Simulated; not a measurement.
# LaCo2B2: the cost of one run

Method: DFT r²SCAN, scalar-relativistic, plane waves, PAW.

The COD entry's cell or inner coordinates are ideal or old and differ from later refinements, so a difference from it is no clean test against experiment.

## 1. The starting structure

Symmetry: I4/mmm, No. 139, tetragonal system. The conventional cell has a = 3.581 Å, b = 3.581 Å, c = 10.283 Å, α = 90.00°, β = 90.00°, γ = 90.00°. La (site symmetry 4/mmm) has 10 B at 3.07 to 3.40 Å and 8 Co at 3.13 Å as nearest neighbours. Around Co (site symmetry -4m2) lie 4 B at 1.97 Å. Around B (site symmetry 4mm) lie 4 Co at 1.97 Å.

As a file:

```cif
data_structure
_symmetry_space_group_name_H-M 'I4/mmm'
_symmetry_Int_Tables_number 139
_cell_length_a 3.5811
_cell_length_b 3.5811
_cell_length_c 10.2834
_cell_angle_alpha 90.000
_cell_angle_beta 90.000
_cell_angle_gamma 90.000
_cell_volume 131.88
loop_
_atom_site_label
_atom_site_type_symbol
_atom_site_symmetry_multiplicity
_atom_site_Wyckoff_symbol
_atom_site_fract_x
_atom_site_fract_y
_atom_site_fract_z
_atom_site_occupancy
La1 La 2 a 0.00000 0.00000 0.00000 1
Co1 Co 4 d 0.00000 0.50000 0.25000 1
B1 B 4 e 0.00000 0.00000 0.33062 1
```

An earlier run at r²SCAN left this cell at 13.188 Å³/atom and -0.01 GPa (16×16×16 mesh).

## 2. Field gradients and densities at the nuclei

Input file input.yaml:

```yaml
crystal:
  lattice:
    - [-1.7905603711, 1.7905603711, 5.1416912327]
    - [1.7905603711, -1.7905603711, 5.1416912327]
    - [1.7905603711, 1.7905603711, -5.1416912327]
  atoms:
    - { symbol: La, position: [0.0, 0.0, 0.0] }
    - { symbol: Co, position: [0.75, 0.25, 0.5] }
    - { symbol: Co, position: [0.25, 0.75, 0.5] }
    - { symbol: B, position: [0.3306190345, 0.3306190345, 0.0] }
    - { symbol: B, position: [0.6693809655, 0.6693809655, 0.0] }
basis:
  ecutwfc: 500
  ecutrho_ratio: 4
kpoints:
  mp_grid: { grid: [16, 16, 16] }
hamiltonian:
  xc: r2scan
scf:
  occupations: { method: gaussian, width: 0.05 }
output:
  forces: true
  stress: true
  eigenvalues: true
  efg:
    contact_densities: true
    quadrupole_moments_barn: { B: 0.04059, Co: 0.42, La: 0.206 }
```

Launch:

```console
$ dft run input.yaml --threads 4 --pin off --max-ram 10240MiB --backend cpu --events-out ev --progress --plain --runs-dir out
```

Q: Estimate wall time and peak memory on 4 threads of Intel Xeon Platinum 8259CL at 2.50GHz (Skylake/Cascade Lake), shared host.

About 36 s, with a peak of 1.1 GiB.
